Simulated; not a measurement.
# Arsenic, beta-Sn type under r²SCAN: from relaxation to bulk modulus

Aim: take arsenic in the beta-Sn type structure, relax it, solve it on a dense k-mesh, switch on spin-orbit coupling, then scale the cell to 7 volumes from 88 to 112 % of the relaxed one and try a fit of the equation of state. The k-meshes are 13×13×9 for the relaxation; 24×24×14 for the dense run; 14×14×9 for spin-orbit coupling; 16×16×10 for the volumes.

Method: DFT r2SCAN, plane waves (500 eV) with PAW, scalar-relativistic; PAW files made under PBE, frozen cores solved again for the functional.

### Step 1. Starting point

The structure is tetragonal, space group I4_1/amd (No. 141). Conventional cell: a = 5.202 Å, b = 5.202 Å, c = 2.840 Å, α = 90.00°, β = 90.00°, γ = 90.00°. As (site symmetry -4m2) has 6 As at 2.70 to 2.84 Å as nearest neighbours.

Structure file:

```
As
1.0
    -2.60104    2.60104    1.42017
     2.60104   -2.60104    1.42017
     2.60104    2.60104   -1.42017
As
2
Direct
  0.00000 0.00000 0.00000
  0.75000 0.25000 0.50000
```

### Step 2. Relaxation of the cell

Contents of input.yaml:

```yaml
crystal:
  lattice:
    - [-2.601037212, 2.601037212, 1.4201663178]
    - [2.601037212, -2.601037212, 1.4201663178]
    - [2.601037212, 2.601037212, -1.4201663178]
  atoms:
    - { symbol: As, position: [0.0, 0.0, 0.0] }
    - { symbol: As, position: [0.75, 0.25, 0.5] }
hamiltonian:
  xc: r2scan
  pseudopotentials:
    kind: paw
    paw:
      As: "pseudopotentials/As.paw"
basis:
  ecutwfc: 500
  fft_grid_basis: typed
kpoints:
  mp_grid: { grid: [13, 13, 9], shift: [0, 0, 0] }
magnetization:
  spin_polarized: false
scf:
  occupations: { method: fermi_dirac, width: 0.1 }
relax:
  max_steps: 60
  f_tol: 0.01
  cell: {}
```

The run is started by

```console
> dft run input.yaml --threads 1 --pin off --max-ram 3584MiB --backend cpu --events-out ev --progress --plain --runs-dir out
```

The log of the run:

```text
Warning: crystal.symmetry: narrowed to the stabiliser of the k-point mesh — unitary ops 16 → 4; excluded 12 operations that carry a point of the 13×13×9 mesh (shift [0, 0, 0]) off the mesh (the run samples exactly the mesh kpoints.mp_grid names, as under crystal.symmetry.detect: false, and its converged state has the mesh's symmetry, not the crystal's; ε∞, the Born charges and the force constants of a linear response (`dielectric:` by the response, `phonons.method: dfpt`) are averaged over those of the crystal's operations that the state keeps within a tolerance, where `mesh_tensors`, `unaveraged_element` or `gamma_mean_max_change_ev_ang2` stands beside them; a row that `dielectric.field_direction` solves alone is averaged likewise, with nothing beside; a Γ-centred mesh of equal divisions is mapped onto itself by every operation and keeps the whole group, as does a half-shifted one under kpoints.further_shifts: images)
Engine: dft, x86_64-unknown-linux-gnu
Pseudopotentials: kind: paw
Pseudopotential: As, paw, valence charge 15, recommended cutoff 500 eV (meta_gga), <dir>
Functional definition: r2SCAN
  parameter k0 = 0.174
  parameter k1 = 0.065
  parameter a1 = 4.9479
  exchange = r2scan_x(k0 = k0, k1 = k1, a1 = a1)
  correlation = r2scan_c
Crystal: 2 atoms, lattice volume = 38.432 Å³
Basis set: ecut = 500 eV, 981 PW (Γ), exchange–correlation on 120×120×120 points (64 copies of the dense FFT grid, shifted against one another)
Bands: 19, of which v1, the nominal top of the filled ones, is band 15 counted from 1 (14 counted from 0)
Symmetry: 4 space group operations
k-points: 413 of 1521
Non-local potential: As, projectors of the file, l = 0: 2, l = 1: 2, l = 2: 3, l = 3: 1
PAW form: soft (Blöchl's): semilocal exchange-correlation on the pseudo side does not see the compensation charge
PAW frozen core: As, regenerated for the run's functional (the file was generated under x = pbe(κ = 0.804, μ = 0.2195149727645171), c = pbe(β = 0.06672455060314922))
PAW one-centre angular grid: As, 590 points (default); XC on 160 Gauss nodes
Initial density: superposition of atomic densities (neutral atoms: chi_scale 0, normalization atom), corrected by the library's trained network
Initial wavefunctions: pseudopotential atomic-orbital guess
Functional: x = r2scan, c = r2scan; τ floored in thin density (d = 2e-4 eV/Å³)
SCF iter   1: F=—  HF=-9728.466158 eV  |F-HF|=—  |Δ(HF+E_count)|=         —  Δρ=3.18e-3  dr2=3.69e-3  dr2_τ=1.30e-3  ethr=1.77e-3  ⟨swp⟩=5.0  Hψ=34554  notcnv=0
preconditioner: auto → Kerker (q_TF=auto, 2.618 Å⁻¹)  [metal: Δε(μ)=0.004 eV  Ē_g=11.004 eV  σ=0.100 eV  W_gap=0.01  n_scr=16 (ndim 8)  ℏωp=18.9 eV  f_vac=0.000  D(μ)=0.93/eV (n_scr^D=4)]
SCF iter   2: F=—  HF=-9728.485219 eV  |F-HF|=—  |Δ(HF+E_count)|=   1.91e-2  Δρ=2.42e-3  dr2=2.27e-3  dr2_τ=2.16e-5  ethr=1.23e-5  ⟨swp⟩=2.0  Hψ=18983  notcnv=0  defer=15
SCF iter   3: F=—  HF=-9728.485889 eV  |F-HF|=—  |Δ(HF+E_count)|=   6.70e-4  Δρ=1.58e-3  dr2=1.05e-3  dr2_τ=8.84e-6  ethr=7.58e-6  ⟨swp⟩=1.0  Hψ=7832  notcnv=0  defer=15
SCF iter   4: F=—  HF=-9728.486233 eV  |F-HF|=—  |Δ(HF+E_count)|=   3.43e-4  Δρ=1.93e-4  dr2=8.36e-6  dr2_τ=2.08e-7  ethr=3.49e-6  ⟨swp⟩=2.0  Hψ=9920  notcnv=0  defer=15
SCF iter   5: F=—  HF=-9728.486239 eV  |F-HF|=—  |Δ(HF+E_count)|=   6.39e-6  Δρ=3.46e-5  dr2=4.94e-7  dr2_τ=3.52e-9  ethr=2.79e-8  ⟨swp⟩=2.0  Hψ=10087  notcnv=0  defer=15
SCF iter   6: F=-9728.486239 eV  HF=-9728.486239 eV  |F-HF|=1.12e-8  |Δ(HF+E_count)|=   1.13e-8  Δρ=7.22e-6  dr2=1.39e-8  dr2_τ=2.80e-10  ethr=3.33e-10  ⟨swp⟩=4.0  Hψ=24162  notcnv=0
SCF 1 converged in 6 iterations: F = -9728.486239 eV  dr2 = 1.39e-8
relax step   1: F+E_penalty+E_count = -9728.48623895 eV  Δ(F+E_penalty+E_count) = +0.000e0 eV  max|allowed force component| = 3.637e-3 eV/Å  Δτ_max = 0.0000 Å  P = +3.516 GPa  Ω = 38.432 Å³  (6 SCF iters, dr2 threshold 1.00e-7 eV, accepted)
[... from here on, the SCF cycles and remarks between the steps are left out ...]
relax step   2: F+E_penalty+E_count = -9728.49716978 eV  Δ(F+E_penalty+E_count) = -1.093e-2 eV  max|allowed force component| = 7.656e-3 eV/Å  Δτ_max = 0.0002 Å  P = -2.010 GPa  Ω = 40.948 Å³  energy of the carried Pulay correction = -3.676e-4 eV  (6 SCF iters, dr2 threshold 2.00e-7 eV, accepted)
relax step   3: F+E_penalty+E_count = -9728.50475786 eV  Δ(F+E_penalty+E_count) = -7.588e-3 eV  max|allowed force component| = 7.520e-3 eV/Å  Δτ_max = 0.0004 Å  P = -0.212 GPa  Ω = 40.022 Å³  energy of the carried Pulay correction = -2.376e-4 eV  (7 SCF iters, dr2 threshold 2.00e-7 eV, accepted)
relax step   4: F+E_penalty+E_count = -9728.50632132 eV  Δ(F+E_penalty+E_count) = -1.563e-3 eV  max|allowed force component| = 7.124e-3 eV/Å  Δτ_max = 0.0007 Å  P = +0.183 GPa  Ω = 39.828 Å³  energy of the carried Pulay correction = -2.121e-4 eV  (4 SCF iters, dr2 threshold 2.00e-7 eV, accepted)
relax step   5: F+E_penalty+E_count = -9728.50935872 eV  Δ(F+E_penalty+E_count) = -3.037e-3 eV  max|allowed force component| = 1.720e-2 eV/Å  Δτ_max = 0.0047 Å  P = -0.100 GPa  Ω = 39.952 Å³  energy of the carried Pulay correction = -2.357e-4 eV  (5 SCF iters, dr2 threshold 2.00e-7 eV, accepted)
relax step   6: F+E_penalty+E_count = -9728.49142848 eV  Δ(F+E_penalty+E_count) = +1.793e-2 eV  max|allowed force component| = 9.899e-2 eV/Å  Δτ_max = 0.0152 Å  P = +0.465 GPa  Ω = 39.792 Å³  energy of the carried Pulay correction = -2.335e-4 eV  (6 SCF iters, dr2 threshold 2.00e-7 eV, rejected (line search))
relax step   7: F+E_penalty+E_count = -9728.51183805 eV  Δ(F+E_penalty+E_count) = -2.479e-3 eV  max|allowed force component| = 3.561e-2 eV/Å  Δτ_max = 0.0054 Å  P = -0.187 GPa  Ω = 40.001 Å³  energy of the carried Pulay correction = -2.461e-4 eV  (9 SCF iters, accepted)
relax step   8: F+E_penalty+E_count = -9728.52343645 eV  Δ(F+E_penalty+E_count) = -1.160e-2 eV  max|allowed force component| = 1.372e-1 eV/Å  Δτ_max = 0.0207 Å  P = -0.347 GPa  Ω = 40.146 Å³  energy of the carried Pulay correction = -2.731e-4 eV  (6 SCF iters, dr2 threshold 2.00e-7 eV, accepted)
relax step   9: F+E_penalty+E_count = -9728.54579717 eV  Δ(F+E_penalty+E_count) = -2.236e-2 eV  max|allowed force component| = 2.441e-1 eV/Å  Δτ_max = 0.0252 Å  P = -0.490 GPa  Ω = 40.421 Å³  energy of the carried Pulay correction = -3.165e-4 eV  (6 SCF iters, dr2 threshold 2.00e-7 eV, accepted)
relax step  10: F+E_penalty+E_count = -9728.63418036 eV  Δ(F+E_penalty+E_count) = -8.838e-2 eV  max|allowed force component| = 4.648e-1 eV/Å  Δτ_max = 0.0448 Å  P = -0.255 GPa  Ω = 41.049 Å³  energy of the carried Pulay correction = -4.113e-4 eV  (7 SCF iters, dr2 threshold 2.00e-7 eV, accepted)
relax step  11: F+E_penalty+E_count = -9728.79166371 eV  Δ(F+E_penalty+E_count) = -1.575e-1 eV  max|allowed force component| = 2.698e-1 eV/Å  Δτ_max = 0.0734 Å  P = +1.768 GPa  Ω = 42.154 Å³  energy of the carried Pulay correction = -5.701e-4 eV  (9 SCF iters, dr2 threshold 2.00e-7 eV, accepted)
relax step  12: F+E_penalty+E_count = -9728.83040799 eV  Δ(F+E_penalty+E_count) = -3.874e-2 eV  max|allowed force component| = 6.760e-1 eV/Å  Δτ_max = 0.0770 Å  P = +4.298 GPa  Ω = 44.045 Å³  energy of the carried Pulay correction = -8.208e-4 eV  (8 SCF iters, dr2 threshold 2.00e-7 eV, accepted)
relax step  13: F+E_penalty+E_count = -9728.81394588 eV  Δ(F+E_penalty+E_count) = +1.646e-2 eV  max|allowed force component| = 4.548e-1 eV/Å  Δτ_max = 0.0578 Å  P = +1.265 GPa  Ω = 43.793 Å³  energy of the carried Pulay correction = -7.894e-4 eV  (7 SCF iters, dr2 threshold 2.00e-7 eV, rejected (line search))
relax step  14: F+E_penalty+E_count = -9728.88535169 eV  Δ(F+E_penalty+E_count) = -5.494e-2 eV  max|allowed force component| = 4.474e-2 eV/Å  Δτ_max = 0.0291 Å  P = -0.196 GPa  Ω = 45.355 Å³  energy of the carried Pulay correction = -9.929e-4 eV  (11 SCF iters, accepted)
relax step  15: F+E_penalty+E_count = -9728.89816561 eV  Δ(F+E_penalty+E_count) = -1.281e-2 eV  max|allowed force component| = 3.867e-2 eV/Å  Δτ_max = 0.0049 Å  P = +0.113 GPa  Ω = 45.477 Å³  energy of the carried Pulay correction = -1.014e-3 eV  (6 SCF iters, dr2 threshold 2.00e-7 eV, accepted)
relax step  16: F+E_penalty+E_count = -9728.89924500 eV  Δ(F+E_penalty+E_count) = -1.079e-3 eV  max|allowed force component| = 7.978e-3 eV/Å  Δτ_max = 0.0061 Å  P = +0.060 GPa  Ω = 45.780 Å³  energy of the carried Pulay correction = -1.055e-3 eV  (6 SCF iters, dr2 threshold 2.00e-7 eV, accepted)
relax step  17: F+E_penalty+E_count = -9728.89925971 eV  Δ(F+E_penalty+E_count) = -1.470e-5 eV  max|allowed force component| = 2.136e-3 eV/Å  Δτ_max = 0.0012 Å  P = -0.015 GPa  Ω = 45.879 Å³  energy of the carried Pulay correction = -1.067e-3 eV  (4 SCF iters, dr2 threshold 4.26e-8 eV, accepted)
relax step  18: F+E_penalty+E_count = -9728.89926522 eV  Δ(F+E_penalty+E_count) = -5.513e-6 eV  max|allowed force component| = 2.806e-7 eV/Å  Δτ_max = 0.0001 Å  P = +0.009 GPa  Ω = 45.863 Å³  energy of the carried Pulay correction = -1.065e-3 eV  (4 SCF iters, dr2 threshold 9.65e-9 eV, accepted)
relax step  19: F+E_penalty+E_count = -9728.90448185 eV  Δ(F+E_penalty+E_count) = -5.217e-3 eV  max|allowed force component| = 1.010e-3 eV/Å  Δτ_max = 0.0000 Å  P = +0.166 GPa  Ω = 45.863 Å³  stress off target by 2.81e-1 GPa  SCF on the basis re-selected at this cell (its energy is not comparable with the rows above)  (7 SCF iters)
relax step  20: F+E_penalty+E_count = -9728.90502659 eV  Δ(F+E_penalty+E_count) = -5.447e-4 eV  max|allowed force component| = 3.133e-3 eV/Å  Δτ_max = 0.0047 Å  P = +0.056 GPa  Ω = 46.217 Å³  energy of the carried Pulay correction = -4.078e-5 eV  (4 SCF iters, dr2 threshold 1.97e-7 eV, accepted)
relax step  21: F+E_penalty+E_count = -9728.90522170 eV  Δ(F+E_penalty+E_count) = -1.951e-4 eV  max|allowed force component| = 9.581e-4 eV/Å  Δτ_max = 0.0053 Å  P = +0.010 GPa  Ω = 46.567 Å³  energy of the carried Pulay correction = -8.150e-5 eV  (5 SCF iters, dr2 threshold 4.55e-8 eV, accepted)
relax step  22: F+E_penalty+E_count = -9728.90522820 eV  Δ(F+E_penalty+E_count) = -6.500e-6 eV  max|allowed force component| = 7.032e-4 eV/Å  Δτ_max = 0.0014 Å  P = -0.003 GPa  Ω = 46.659 Å³  energy of the carried Pulay correction = -9.225e-5 eV  (6 SCF iters, accepted)
relax step  23: F+E_penalty+E_count = -9728.90522788 eV  Δ(F+E_penalty+E_count) = +3.225e-7 eV  max|allowed force component| = 3.793e-4 eV/Å  Δτ_max = 0.0004 Å  P = -0.003 GPa  Ω = 46.684 Å³  energy of the carried Pulay correction = -9.518e-5 eV  (6 SCF iters, accepted)
relax step  24: F+E_penalty+E_count = -9728.90532940 eV  Δ(F+E_penalty+E_count) = -1.015e-4 eV  max|allowed force component| = 3.784e-4 eV/Å  Δτ_max = 0.0000 Å  P = -0.003 GPa  Ω = 46.684 Å³  stress off target by 9.64e-3 GPa  SCF on the basis re-selected at this cell (its energy is not comparable with the rows above)  (5 SCF iters)
basis re-selected at this cell: Δ(F+E_penalty+E_count) = -1.015e-4 eV, ΔP = +0.001 GPa vs the last step (what re-selecting the basis moved, of the pressure what is left beyond the Pulay correction that the steps carried, after the strain that the cell walked since its last selection, with what the two solves' SCF thresholds leave and, on support functions, any second-order correction that the steps lacked; it is no measure of the basis error at this ecutwfc). This SCF's stress stands 9.64e-3 GPa from its target on what of the cell is left free (relax.cell.stress_tol is 5.00e-2 GPa) and its largest allowed force component is 3.78e-4 eV/Å (relax.f_tol is 1.00e-2 eV/Å): within both
SCF converged after 5 iterations
Free energy (F): -9728.905329 eV
Harris-Foulkes:  -9728.905329 eV  (|F-HF|=7.28e-12)
Internal energy: -9728.887178 eV  (E = F + TS)
E sigma→0 (E₀):  -9728.896254 eV
Entropy (-TS):   -0.018151 eV (-9.076 meV/atom)
Fermi energy:    9.081357 eV
--- Per-component energies (eV) ---
  E_band       = -523.343163
  E_kinetic    = 204.284023
  E_local      = -3606.612351  (includes V_loc(G=0)·N_el)
  E_nonlocal   = -1340.545883
  E_hartree    = 1968.197681
  E_xc         = -147.868146
  E_vxc        = -168.273893  (∫ρ·V_xc dr)
  E_paw        = -3694.020554  (= ΣΔE_a)
  E_vpaw       = 442.422463  (= ΣTr[D̂ρ^β])
  E_aug_tail   = -0.000012  (compensation charges beyond the density's cutoff)
  E_vtau       = 8.987080  (kinetic-family band-sum trace: ∫τ·v_τ [+ j·A + Jᵃ·Aᵃ] dr)
  E_ewald      = -3109.407120
  E_core_change = -2.914816  (= ΣΔE_core)
  E_smearing   = -0.018151  (= −TS)
  E_closure    = 0.000000  (closes the sum)
  Σ components = -9728.905329   (vs F -9728.905329, Δ=0.00e0)
--- Forces (eV/Å), atoms counted from 1 ---
  atom   1  As    -0.00037840     0.00037840    -0.00000000
  atom   2  As     0.00037840    -0.00037840     0.00000000
  max |Σ_I F_I| component: 0.00e0 eV/Å
--- Stress (GPa, compression-positive) ---
       -0.005971      -0.002351       0.002947
       -0.002351      -0.005971       0.002947
        0.002947       0.002947       0.003518
  P = ⅓ Tr σ = -0.0028 GPa (-0.028 kbar)
--- Relaxed structure (22 steps of the walk, 20 accepted, 2 SCFs on fresh bases) ---
  F+E_penalty+E_count = -9728.90532940 eV   max|allowed force component| = 3.784e-4 eV/Å   (the final SCF, on the basis selected at the relaxed cell)
  cell:  # Å, volume = 46.6838 Å³
    - [-3.412836843393848, 3.0364212393871957, 1.386624349429557]
    - [3.0364212393871957, -3.412836843393848, 1.386624349429557]
    - [2.8919469184966338, 2.8919469184966338, -2.076030217550308]
  atoms:
    - { symbol: As, position: [0.03356564551225103, -0.03356564551225103, 0.0] }
    - { symbol: As, position: [0.7164343544877492, 0.28356564551225105, 0.5] }
```

Run time: 18 min. Hardware: 1 thread of Intel Xeon Platinum 8259CL at 2.50GHz (Skylake/Cascade Lake), shared host; peak memory 1.1 GiB.

The walk, from the log:

```
step  energy change (meV/atom)  largest force (eV/Å)  pressure (GPa)  volume (Å³/atom)  accepted
   1                      0.00                0.0036            3.52            19.216       yes
   2                     -5.47                0.0077           -2.01            20.474       yes
   3                     -9.26                0.0075           -0.21            20.011       yes
   4                    -10.04                0.0071            0.18            19.914       yes
   5                    -11.56                0.0172           -0.10            19.976       yes
   6                     -2.59                0.0990            0.47            19.896        no
   7                    -12.80                0.0356           -0.19            20.000       yes
   8                    -18.60                0.1372           -0.35            20.073       yes
   9                    -29.78                0.2441           -0.49            20.210       yes
  10                    -73.97                0.4648           -0.25            20.524       yes
  11                   -152.71                0.2698            1.77            21.077       yes
  12                   -172.08                0.6760            4.30            22.023       yes
  13                   -163.85                0.4548            1.27            21.896        no
  14                   -199.56                0.0447           -0.20            22.678       yes
  15                   -205.96                0.0387            0.11            22.738       yes
  16                   -206.50                0.0080            0.06            22.890       yes
  17                   -206.51                0.0021           -0.01            22.939       yes
  18                   -206.51                0.0000            0.01            22.931       yes
  19                   -209.12                0.0010            0.17            22.931       yes
  20                   -209.39                0.0031            0.06            23.109       yes
  21                   -209.49                0.0010            0.01            23.283       yes
  22                   -209.49                0.0007            0.00            23.330       yes
  23                   -209.49                0.0004            0.00            23.342       yes
  24                   -209.55                0.0004            0.00            23.342       yes
```

Steps that repeat a cell are solved on a basis chosen anew, so their changes of energy are no gain of the relaxation.

The cell of the run, before and after:

|  | before | after | change |
| --- | --- | --- | --- |
| a (Å) | 3.943 | 4.774 | +21.1 % |
| b (Å) | 3.943 | 4.774 | +21.1 % |
| c (Å) | 3.943 | 4.587 | +16.3 % |
| α (°) | 97.45 | 100.44 | +3.1 % |
| β (°) | 97.45 | 100.44 | +3.1 % |
| γ (°) | 137.78 | 145.59 | +5.7 % |
| volume (Å³/atom) | 19.216 | 23.342 | +21.5 % |
| shortest distance (Å) | 2.696 | 2.463 | -8.6 % |
| space group (spins left aside) | I4_1/amd | C2/c | changed |

### Step 3. Single point on a dense mesh

Contents of input.yaml:

```yaml
crystal:
  lattice:
    - [-3.4128368434, 3.0364212394, 1.3866243494]
    - [3.0364212394, -3.4128368434, 1.3866243494]
    - [2.8919469185, 2.8919469185, -2.0760302176]
  atoms:
    - { symbol: As, position: [0.0335656455, 0.9664343545, 1.0] }
    - { symbol: As, position: [0.7164343545, 0.2835656455, 0.5] }
hamiltonian:
  xc: r2scan
  pseudopotentials:
    kind: paw
    paw:
      As: "pseudopotentials/As.paw"
basis:
  ecutwfc: 500
  fft_grid_basis: typed
kpoints:
  mp_grid: { grid: [24, 24, 14], shift: [0, 0, 0] }
magnetization:
  spin_polarized: false
scf:
  occupations: { method: fermi_dirac, width: 0.1 }
```

The run is started by

```console
> dft run input.yaml --threads 1 --pin off --max-ram 3584MiB --backend cpu --events-out ev --progress --plain --runs-dir out
```

The log of the run (excerpt; [...] marks lines left out):

```text
[...]
[... 3 set-up lines as earlier in the session ...]
[...]
Crystal: 2 atoms, lattice volume = 46.684 Å³
Basis set: ecut = 500 eV, 1197 PW (Γ), exchange–correlation on 144×144×144 points (64 copies of the dense FFT grid, shifted against one another)
Bands: 19, of which v1, the nominal top of the filled ones, is band 15 counted from 1 (14 counted from 0)
[... 1 set-up line as earlier in the session ...]
Space group: C2/c (ITA 15), of the structure as read, at distance tolerance 3.6e-5 Å
k-points: 2114 of 8064
[...]
SCF iter   1: F=—  HF=-9728.894596 eV  |F-HF|=—  |Δ(HF+E_count)|=         —  Δρ=3.27e-3  dr2=4.60e-3  dr2_τ=2.87e-3  ethr=1.77e-3  ⟨swp⟩=5.3  Hψ=185835  notcnv=0
[...]
SCF iter   6: F=-9728.903477 eV  HF=-9728.903477 eV  |F-HF|=1.43e-8  |Δ(HF+E_count)|=   1.38e-7  Δρ=4.97e-6  dr2=1.09e-8  dr2_τ=3.04e-10  ethr=3.33e-10  ⟨swp⟩=1.0  Hψ=121956  notcnv=0
[...]
SCF converged after 6 iterations
Free energy (F): -9728.903477 eV
[...]
E sigma→0 (E₀):  -9728.893495 eV
Entropy (-TS):   -0.019965 eV (-9.983 meV/atom)
Fermi energy:    9.063754 eV
[...]
```

Run time: 4 min. Hardware: 1 thread of Intel Xeon Platinum 8259CL at 2.50GHz (Skylake/Cascade Lake), shared host; peak memory 2.1 GiB.

[end of part 1 of 2]
